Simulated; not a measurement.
# GeH₂ + H₂: a complex and its separated parts

The complex below is one end of an elementary step. How strongly is it bound against its free parts?

Program: an electronic-structure code, Gaussian basis. Level of theory: PBE0-D4/def2-TZVP structures, single points in def2-TZVPP, no counterpoise correction. These are calculated values, not measurements.

Levels: SPW92, PBE-D4, BLYP-D4, r2SCAN-D4, B97M-V, PBE0-D4, B3LYP-D4, r2SCAN0-D4, BHLYP-D4, CAM-B3LYP-D4, wB97X-V, wB97M-V, B2PLYP, PBE-QIDH, RPA on PBE, Hartree-Fock, MP2, CCSD, CCSD(T).

Cores are frozen in the correlated methods. Filled d shells of the heavier atoms are correlated. B3LYP uses VWN-RPA correlation. B2PLYP carries no dispersion term here.

## 1. The system as given

The complex: 5 atoms, charge 0, spin multiplicity 1.

Atoms are counted from 1 here; the program's logs count them from 0.

Bond lengths: Ge1–H2 1.588 Å, Ge1–H4 1.945 Å, Ge1–H5 1.588 Å, H3–H4 0.790 Å. Angles: H2–Ge1–H4 89.1°, H2–Ge1–H5 92.3°, H4–Ge1–H5 89.1°, Ge1–H4–H3 83.5°.

Geometry (Å):

```tsv
atom	x (Å)	y (Å)	z (Å)
Ge1	-0.62507	-0.68678	-0.29508
H2	0.68861	-0.52217	-1.17144
H3	0.62975	0.47792	0.76659
H4	0.37505	-0.08361	1.26026
H5	-1.06844	0.81454	-0.56024
```

Its parts: GeH₂ holds atoms 1, 2, 5; H₂ holds atoms 3, 4. Each part counts its atoms afresh in its own runs.

## 2. Relaxing GeH₂ alone

File relax-a/in.yaml:

```yaml
crystal:
  periodic: [false, false, false]
  atoms:
    - {symbol: Ge, position_ang: [-0.625073, -0.686777, -0.295077]}
    - {symbol: H, position_ang: [0.688614, -0.522175, -1.171438]}
    - {symbol: H, position_ang: [-1.068444, 0.814540, -0.560240]}
basis:
  gaussian: {orbitals: def2-TZVP}
hamiltonian: {xc: pbe0, dispersion: d4}
relax: {f_tol: 0.005, max_steps: 200}
```

The command line of these runs was not kept.

Further steps of the session: Relaxing H₂ alone; wB97M-V/def2-TZVPP; CCSD(T)/def2-TZVPP; Vibrations of GeH₂; Vibrations of H₂.

What does the calculation give? Wanted: complex less parts, CCSD(T)/def2-TZVPP; with zero-point energy; largest T1 diagnostic.

**Answer**, as computed:

| quantity | value |
| --- | --- |
| complex less parts, CCSD(T)/def2-TZVPP | -20.9 kJ/mol |
| with zero-point energy | -4.5 kJ/mol |
| largest T1 diagnostic | 0.012 |

What this shows: At CCSD(T) the complex lies 20.9 kJ/mol below its parts. B2PLYP is the best functional here (-0.5 kJ/mol from CCSD(T)); SPW92 is the worst (-50.5 kJ/mol). Mean unsigned error by rung: LDA 50.5, GGA 10.4, meta-GGA 10.5, hybrid 7.9, range-separated hybrid 4.0, double hybrid 5.1 kJ/mol. PBE-D4 gives a relative energy 18.2 kJ/mol too low, outside chemical accuracy (1 kcal/mol, 4.2 kJ/mol). No counterpoise was applied, and triple zeta lacks some correlation, so the CCSD(T) reference has a basis error of its own, and close matches with it are partly luck. The restricted Hartree–Fock reference is unstable towards an unrestricted one at one or more of these structures.

Timing: 56 of the runs behind this (inputs of 2 to 5 atoms) needed 0.1 to 8.5 s of wall time each (median 0.4 s), on 2 threads (processor not recorded). Among them: B3LYP-D4/def2-TZVPP (3 runs), 0.1 to 0.45 s each; PBE0-D4/def2-TZVPP (3 runs), 0.1 to 0.45 s each; CAM-B3LYP-D4/def2-TZVPP (3 runs), 0.1 to 0.6 s each; CCSD(T)/def2-TZVPP (3 runs), 0.1 to 2 s each; wB97X-V/def2-TZVPP (3 runs), 0.15 to 1.4 s each; PBE0-D4/def2-TZVP vibrational analysis (3 runs), 0.2 to 8.5 s each. Each time covers all that its run computed. The program was a development build.
